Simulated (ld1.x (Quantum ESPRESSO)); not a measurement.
# Pseudopotential generation for Au: RRKJ, PBE, part 2 of 2

Do these settings give a usable potential? It is generated, then checked for transferability, scattering, ghosts and hardness.

ld1.x (Quantum ESPRESSO) 7.5; PBE, scalar-relativistic. The steps go on from the part before.

## Step 3: Testing the new file in other configurations

Au.test.in

```
 &input
   title='Au', zed=79., rel=1, dft='PBE', iswitch=2,
   config='[Xe] 4f14 5d10 5f-2 6s1 6p0'
 /
 &test
   file_pseudo='Au.UPF', nconf=8,
   configts(1)='5s2 5p6 5d10 6s1 6p0',
   configts(2)='5s2 5p6 5d10 6s0 6p0',
   configts(3)='5s2 5p6 5d9 6s0 6p0',
   configts(4)='5s2 5p6 5d8 6s0 6p0',
   configts(5)='5s2 5p6 5d10 6s0.5 6p0',
   configts(6)='5s2 5p5 5d10 6s1 6p0',
   configts(7)='5s2 5p6 5d7 6s0 6p0',
   configts(8)='5s2 5p6 5d10 6s0 6p1'
 /
```

Started as:

```console
ld1.x < Au.test.in > Au.test.out
```

Au.test.out, the pseudopotential blocks:

```text
     ---------------------- Testing the pseudopotential ----------------------

     Au
     scalar relativistic calculation

     atomic number is 79.00   valence charge is 19.00
     dft =PBE   lsd =0 sic =0 latt =0  beta=0.20 tr2=1.0E-14
     mesh =1279 r(mesh) = 100.03820 xmin = -7.00 dx = 0.01250

     n l     nl             e AE (Ry)        e PS (Ry)    De AE-PS (Ry)
     1 0     5S   1( 2.00)       -7.96492       -7.96496        0.00004
     2 1     5P   1( 6.00)       -4.39388       -4.39388       -0.00000
     3 2     5D   1(10.00)       -0.50544       -0.50545        0.00000
     2 0     6S   1( 1.00)       -0.42349       -0.45952        0.03602  !
     3 1     6P   1( 0.00)       -0.05661       -0.05894        0.00233

     eps = 7.9E-15  iter = 20

     Etot =  -38023.750735 Ry,  -19011.875368 Ha, -517339.483889 eV
     Etotps =  -273.374656 Ry,    -136.687328 Ha,   -3719.451674 eV

     Ekin =      85.591807 Ry,      42.795903 Ha,    1164.535856 eV
     Encl =    -573.964449 Ry,    -286.982225 Ha,   -7809.184162 eV
     Ehrt =     233.261568 Ry,     116.630784 Ha,    3173.685310 eV
     Ecxc =     -25.410873 Ry,     -12.705437 Ha,    -345.732544 eV
     Epseu=       7.147292 Ry,       3.573646 Ha,      97.243866 eV

     ---------------------- End of pseudopotential test ----------------------

     ---------------------- Testing the pseudopotential ----------------------

     Au
     scalar relativistic calculation

     atomic number is 79.00   valence charge is 19.00
     dft =PBE   lsd =0 sic =0 latt =0  beta=0.20 tr2=1.0E-14
     mesh =1279 r(mesh) = 100.03820 xmin = -7.00 dx = 0.01250

     n l     nl             e AE (Ry)        e PS (Ry)    De AE-PS (Ry)
     1 0     5S   1( 2.00)       -8.59035       -8.61152        0.02117  !
     2 1     5P   1( 6.00)       -5.02315       -5.04269        0.01954  !
     3 2     5D   1(10.00)       -1.12658       -1.14197        0.01538  !
     2 0     6S   1( 0.00)       -0.97100       -1.02494        0.05393  !
     3 1     6P   1( 0.00)       -0.49333       -0.50545        0.01212  !

     eps = 9.5E-15  iter = 15

     Etot =  -38023.059215 Ry,  -19011.529608 Ha, -517330.075283 eV
     Etotps =  -272.637997 Ry,    -136.318998 Ha,   -3709.428915 eV
     dEtot_ae =       0.691520 Ry
     dEtot_ps =       0.736659 Ry,   Delta E=      -0.045139 Ry

     Ekin =      85.894590 Ry,      42.947295 Ha,    1168.655427 eV
     Encl =    -562.114900 Ry,    -281.057450 Ha,   -7647.962823 eV
     Ehrt =     221.302589 Ry,     110.651294 Ha,    3010.975107 eV
     Ecxc =     -25.005781 Ry,     -12.502890 Ha,    -340.220978 eV
     Epseu=       7.285506 Ry,       3.642753 Ha,      99.124352 eV

     ---------------------- End of pseudopotential test ----------------------

     ---------------------- Testing the pseudopotential ----------------------

     Au
     scalar relativistic calculation

     atomic number is 79.00   valence charge is 19.00
     dft =PBE   lsd =0 sic =0 latt =0  beta=0.20 tr2=1.0E-14
     mesh =1279 r(mesh) = 100.03820 xmin = -7.00 dx = 0.01250

     n l     nl             e AE (Ry)        e PS (Ry)    De AE-PS (Ry)
     1 0     5S   1( 2.00)       -9.55530       -9.57932        0.02402  !
     2 1     5P   1( 6.00)       -5.97514       -5.99777        0.02263  !
     3 2     5D   1( 9.00)       -2.00902       -2.02747        0.01845  !
     2 0     6S   1( 0.00)       -1.67262       -1.74355        0.07093  !
     3 1     6P   1( 0.00)       -1.07406       -1.09316        0.01910  !

     eps = 2.3E-15  iter = 17

     Etot =  -38021.500442 Ry,  -19010.750221 Ha, -517308.867094 eV
     Etotps =  -271.062036 Ry,    -135.531018 Ha,   -3687.986874 eV
     dEtot_ae =       2.250293 Ry
     dEtot_ps =       2.312620 Ry,   Delta E=      -0.062327 Ry

     Ekin =      84.306302 Ry,      42.153151 Ha,    1147.045680 eV
     Encl =    -543.412435 Ry,    -271.706218 Ha,   -7393.502834 eV
     Ehrt =     204.950851 Ry,     102.475425 Ha,    2788.498381 eV
     Ecxc =     -24.103599 Ry,     -12.051799 Ha,    -327.946167 eV
     Epseu=       7.196845 Ry,       3.598423 Ha,      97.918067 eV

     ---------------------- End of pseudopotential test ----------------------

     ---------------------- Testing the pseudopotential ----------------------

     Au
     scalar relativistic calculation

     atomic number is 79.00   valence charge is 19.00
     dft =PBE   lsd =0 sic =0 latt =0  beta=0.20 tr2=1.0E-14
     mesh =1279 r(mesh) = 100.03820 xmin = -7.00 dx = 0.01250

     n l     nl             e AE (Ry)        e PS (Ry)    De AE-PS (Ry)
     1 0     5S   1( 2.00)      -10.63193      -10.65794        0.02601  !
     2 1     5P   1( 6.00)       -7.03233       -7.05744        0.02511  !
     3 2     5D   1( 8.00)       -2.98610       -3.00697        0.02086  !
     2 0     6S   1( 0.00)       -2.44533       -2.53566        0.09033  !
     3 1     6P   1( 0.00)       -1.73688       -1.76391        0.02703  !

     eps = 9.6E-15  iter = 15

     Etot =  -38019.010518 Ry,  -19009.505259 Ha, -517274.989952 eV
     Etotps =  -268.551868 Ry,    -134.275934 Ha,   -3653.834310 eV
     dEtot_ae =       4.740217 Ry
     dEtot_ps =       4.822787 Ry,   Delta E=      -0.082570 Ry

     Ekin =      82.066317 Ry,      41.033159 Ha,    1116.569131 eV
     Encl =    -522.394155 Ry,    -261.197078 Ha,   -7107.534567 eV
     Ehrt =     187.790199 Ry,      93.895100 Ha,    2555.015822 eV
     Ecxc =     -23.055861 Ry,     -11.527931 Ha,    -313.690974 eV
     Epseu=       7.041631 Ry,       3.520816 Ha,      95.806277 eV

     ---------------------- End of pseudopotential test ----------------------

     ---------------------- Testing the pseudopotential ----------------------

     Au
     scalar relativistic calculation

     atomic number is 79.00   valence charge is 19.00
     dft =PBE   lsd =0 sic =0 latt =0  beta=0.20 tr2=1.0E-14
     mesh =1279 r(mesh) = 100.03820 xmin = -7.00 dx = 0.01250

     n l     nl             e AE (Ry)        e PS (Ry)    De AE-PS (Ry)
     1 0     5S   1( 2.00)       -8.26610       -8.27628        0.01018  !
     2 1     5P   1( 6.00)       -4.69707       -4.70652        0.00945  !
     3 2     5D   1(10.00)       -0.80563       -0.81320        0.00757  !
     2 0     6S   1( 0.50)       -0.68907       -0.73390        0.04483  !
     3 1     6P   1( 0.00)       -0.26240       -0.26923        0.00682  !

     eps = 7.7E-15  iter = 16

     Etot =  -38023.473458 Ry,  -19011.736729 Ha, -517335.711334 eV
     Etotps =  -273.077064 Ry,    -136.538532 Ha,   -3715.402728 eV
     dEtot_ae =       0.277278 Ry
     dEtot_ps =       0.297592 Ry,   Delta E=      -0.020314 Ry

     Ekin =      85.762548 Ry,      42.881274 Ha,    1166.858909 eV
     Encl =    -568.253572 Ry,    -284.126786 Ha,   -7731.483717 eV
     Ehrt =     227.417315 Ry,     113.708658 Ha,    3094.170199 eV
     Ecxc =     -25.215583 Ry,     -12.607791 Ha,    -343.075478 eV
     Epseu=       7.212228 Ry,       3.606114 Ha,      98.127358 eV

     ---------------------- End of pseudopotential test ----------------------

     ---------------------- Testing the pseudopotential ----------------------

     Au
     scalar relativistic calculation

     atomic number is 79.00   valence charge is 19.00
     dft =PBE   lsd =0 sic =0 latt =0  beta=0.20 tr2=1.0E-14
     mesh =1279 r(mesh) = 100.03820 xmin = -7.00 dx = 0.01250

     n l     nl             e AE (Ry)        e PS (Ry)    De AE-PS (Ry)
     1 0     5S   1( 2.00)       -8.96728       -8.97690        0.00962  !
     2 1     5P   1( 5.00)       -5.36251       -5.36995        0.00744  !
     3 2     5D   1(10.00)       -1.36496       -1.36538        0.00042
     2 0     6S   1( 1.00)       -1.06786       -1.12390        0.05603  !
     3 1     6P   1( 0.00)       -0.54629       -0.55491        0.00862  !

     eps = 7.1E-15  iter = 23

     Etot =  -38018.892074 Ry,  -19009.446037 Ha, -517273.378439 eV
     Etotps =  -268.506566 Ry,    -134.253283 Ha,   -3653.217937 eV
     dEtot_ae =       4.858661 Ry
     dEtot_ps =       4.868090 Ry,   Delta E=      -0.009429 Ry

     Ekin =      86.470259 Ry,      43.235129 Ha,    1176.487805 eV
     Encl =    -554.109901 Ry,    -277.054950 Ha,   -7539.049269 eV
     Ehrt =     216.315665 Ry,     108.157832 Ha,    2943.124552 eV
     Ecxc =     -24.429602 Ry,     -12.214801 Ha,    -332.381667 eV
     Epseu=       7.247014 Ry,       3.623507 Ha,      98.600642 eV

     ---------------------- End of pseudopotential test ----------------------

     ---------------------- Testing the pseudopotential ----------------------

     Au
     scalar relativistic calculation

     atomic number is 79.00   valence charge is 19.00
     dft =PBE   lsd =0 sic =0 latt =0  beta=0.20 tr2=1.0E-14
     mesh =1279 r(mesh) = 100.03820 xmin = -7.00 dx = 0.01250

     n l     nl             e AE (Ry)        e PS (Ry)    De AE-PS (Ry)
     1 0     5S   1( 2.00)      -11.79971      -11.82711        0.02740  !
     2 1     5P   1( 6.00)       -8.17462       -8.20191        0.02729  !
     3 2     5D   1( 7.00)       -4.04126       -4.06402        0.02276  !
     2 0     6S   1( 0.00)       -3.27766       -3.39041        0.11275  !
     3 1     6P   1( 0.00)       -2.46625       -2.50253        0.03628  !

     eps = 8.9E-16  iter = 14

     Etot =  -38015.503773 Ry,  -19007.751887 Ha, -517227.278258 eV
     Etotps =  -265.022333 Ry,    -132.511167 Ha,   -3605.812540 eV
     dEtot_ae =       8.246962 Ry
     dEtot_ps =       8.352322 Ry,   Delta E=      -0.105361 Ry

     Ekin =      79.188978 Ry,      39.594489 Ha,    1077.420927 eV
     Encl =    -499.435861 Ry,    -249.717930 Ha,   -6795.171055 eV
     Ehrt =     170.301507 Ry,      85.150753 Ha,    2317.070037 eV
     Ecxc =     -21.891977 Ry,     -10.945988 Ha,    -297.855517 eV
     Epseu=       6.815020 Ry,       3.407510 Ha,      92.723068 eV

     ---------------------- End of pseudopotential test ----------------------

     ---------------------- Testing the pseudopotential ----------------------

     Au
     scalar relativistic calculation

     atomic number is 79.00   valence charge is 19.00
     dft =PBE   lsd =0 sic =0 latt =0  beta=0.20 tr2=1.0E-14
     mesh =1279 r(mesh) = 100.03820 xmin = -7.00 dx = 0.01250

     n l     nl             e AE (Ry)        e PS (Ry)    De AE-PS (Ry)
     1 0     5S   1( 2.00)       -8.12620       -8.13971        0.01351  !
     2 1     5P   1( 6.00)       -4.55722       -4.56940        0.01218  !
     3 2     5D   1(10.00)       -0.66180       -0.67055        0.00875  !
     2 0     6S   1( 0.00)       -0.53951       -0.58385        0.04433  !
     3 1     6P   1( 1.00)       -0.13377       -0.13942        0.00565  !

     eps = 6.1E-15  iter = 19

     Etot =  -38023.364987 Ry,  -19011.682494 Ha, -517334.235522 eV
     Etotps =  -272.952688 Ry,    -136.476344 Ha,   -3713.710515 eV
     dEtot_ae =       0.385748 Ry
     dEtot_ps =       0.421967 Ry,   Delta E=      -0.036220 Ry

     Ekin =      85.983107 Ry,      42.991553 Ha,    1169.859763 eV
     Encl =    -570.989726 Ry,    -285.494863 Ha,   -7768.710990 eV
     Ehrt =     230.043001 Ry,     115.021500 Ha,    3129.894474 eV
     Ecxc =     -25.240626 Ry,     -12.620313 Ha,    -343.416206 eV
     Epseu=       7.251556 Ry,       3.625778 Ha,      98.662445 eV

     ---------------------- End of pseudopotential test ----------------------
```

Excitation and ionisation energies from 5s2 5p6 5d10 6s1 6p0, with the error of the potential.

```csv
valence configuration,charge,ΔE all-electron (eV),error AE − PS (meV)
5s2 5p6 5d10 6s0 6p0,+1,9.409,-614
5s2 5p6 5d9 6s0 6p0,+2,30.617,-848
5s2 5p6 5d8 6s0 6p0,+3,64.494,-1123
5s2 5p6 5d10 6s0.5 6p0,+0.5,3.773,-276
5s2 5p5 5d10 6s1 6p0,+1,66.105,-128
5s2 5p6 5d7 6s0 6p0,+4,112.206,-1434
5s2 5p6 5d10 6s0 6p1,0,5.248,-493
```

## Step 4: Does it scatter like the atom?

Taken from the files of the generation run. The phase is arctan(r·u′/u) with u = r·R, unwrapped, with energies in Ry. A pole is an energy at which the radial function vanishes at the test radius. The pseudo phase is shifted by a multiple of π to meet the all-electron one at the reference energy. Levels narrower than the energy grid can be missing from the poles. The last column is the largest difference on the grid between −1 and +1 Ry.

```tsv
channel	radius (bohr)	reference (Ry)	poles AE	poles PS	window around the reference with phases within 0.05 rad (Ry)	largest difference near zero (rad)
s	1.71	-7.96	-7.54	-7.54	below -0.6	0.218
p	1.71	-4.39	-3.43	-3.44	below 2.5	0.014
d	1.71	-0.51	2.05	2.04	the whole range	0.000
f	1.71	-0.05	-5.93	none	-5.8 to 2.7	0.001
```

Phases (rad) along the scan:

```
E (Ry)    s AE    s PS    f AE    f PS
-10.00   1.287   1.286   1.399  -1.741
 -9.52   1.243   1.242   1.395  -1.744
 -9.04   1.148   1.146   1.391  -1.748
 -8.56   0.765   0.761   1.386  -1.752
 -8.08  -1.161  -1.162   1.381  -1.756
 -7.60  -1.553  -1.554   1.375  -1.761
 -7.12  -1.651  -1.652   1.367  -1.766
 -6.64  -1.699  -1.700   1.356  -1.771
 -6.16  -1.729  -1.731   1.311  -1.777
 -5.68  -1.753  -1.755  -1.752  -1.783
 -5.20  -1.774  -1.776  -1.778  -1.790
 -4.72  -1.793  -1.797  -1.790  -1.798
 -4.24  -1.813  -1.817  -1.801  -1.806
 -3.76  -1.833  -1.839  -1.811  -1.815
 -3.28  -1.856  -1.863  -1.823  -1.826
 -2.80  -1.881  -1.891  -1.835  -1.838
 -2.32  -1.910  -1.924  -1.850  -1.851
 -1.84  -1.945  -1.964  -1.866  -1.867
 -1.36  -1.987  -2.015  -1.885  -1.886
 -0.88  -2.041  -2.081  -1.907  -1.908
 -0.40  -2.111  -2.173  -1.935  -1.935
  0.08  -2.207  -2.307  -1.969  -1.969
  0.56  -2.342  -2.510  -2.013  -2.013
  1.04  -2.541  -2.821  -2.071  -2.072
  1.52  -2.831  -3.245  -2.151  -2.155
  2.00  -3.209  -3.669  -2.268  -2.280
  2.48  -3.593  -3.982  -2.450  -2.482
  2.96  -3.895  -4.186  -2.745  -2.820
  3.44  -4.103  -4.320  -3.185  -3.320
  3.92  -4.245  -4.413  -3.663  -3.812
  4.40  -4.344  -4.480  -4.018  -4.138
  4.88  -4.416  -4.532  -4.239  -4.333
```

## Step 5: Cutoff and ghost test in a Bessel basis

This step uses the generator's waves and projectors in a separate script. Basis: spherical Bessel functions vanishing at 20 bohr, q² up to the cutoff; potential fixed at the reference.

All-electron valence levels (Ry): 5p -4.3939, 6p -0.0566, 5d -0.5054, 5s -7.9649, 6s -0.4235. The lowest levels of each channel (Ry) by cutoff; the last column sums, over occupied levels, occupation times the distance from the level at 400 Ry. A positive value at high cutoff is not a bound level.

```
cutoff (Ry)     p #1     p #2     d #1       f #1     s #1     s #2  Σ f·Δε (mRy)
          8  -2.8891  -0.0135   0.0509     0.1147  -6.9862  -0.3399       16670.5
         21  -4.3454  -0.0552  -0.3918     0.1147  -7.2907  -0.3912        2844.9
         45  -4.3876  -0.0580  -0.4999     0.1147  -7.9005  -0.4499         233.4
         80  -4.3937  -0.0588  -0.5052  -106.6074  -7.9338  -0.4565          70.1
        110  -4.3939  -0.0589  -0.5054  -162.0904  -7.9612  -0.4588           9.5
        140  -4.3939  -0.0589  -0.5055  -166.3176  -7.9629  -0.4594           4.5
        200  -4.3939  -0.0589  -0.5055  -166.5784  -7.9648  -0.4595           0.4
        260  -4.3939  -0.0589  -0.5055  -166.5867  -7.9649  -0.4595           0.1
        400  -4.3939  -0.0589  -0.5055  -166.5961  -7.9650  -0.4595           0.0
```

The sum stays within 10 mRy from 110 Ry and within 1 mRy from 200 Ry. The sum leaves out empty levels, which can need more. Ghost test: ghost state, bound below the all-electron valence or empty levels of the same l: f at -2266.7 eV.

## Step 6: Results

The summary covers parts 1 to 2.

```
                                                quantity                               value
               cutoffs for 10 and 1 mRy, occupied levels                   110 Ry and 200 Ry
                                            bound ghosts                    f at -2266.65 eV
                       largest miss of a reference level                        490 meV (6s)
                            largest test error (AE − PS)  -1434 meV, for 5s2 5p6 5d7 6s0 6p0
largest phase difference near zero energy, channels read                           0.218 rad
```

What this shows: A bound ghost (f) makes it unfit for use: electrons can fall into a state that the atom doesn't have. Already in the reference configuration the 6s level is off by 490 meV; it has no partial wave or projector of its own. By total energies transferability is poor: the largest error is 1434 meV on 112.2 eV, for 5s2 5p6 5d7 6s0 6p0. That test lies far up in energy; among those under 40 eV, nearer to bonding, the largest error is 848 meV. By its cutoff, 110 Ry for the looser tolerance, it is hard. The slowest occupied level is 5s: taken alone it needs 180 Ry to come within 1 mRy, against 110 Ry for 6s. Of the channels read, s scatters worst near zero energy, by up to 0.22 rad. Note that the frozen 4f shell (-81 eV) lies hardly deeper, if at all, than the valence 5s shell (-108 eV). All of this concerns the isolated atom, not yet a solid.

The calculation behind this took 5.7 s of wall time on one thread of Intel Xeon Platinum 8259CL. The machine was shared, so the time is rough.
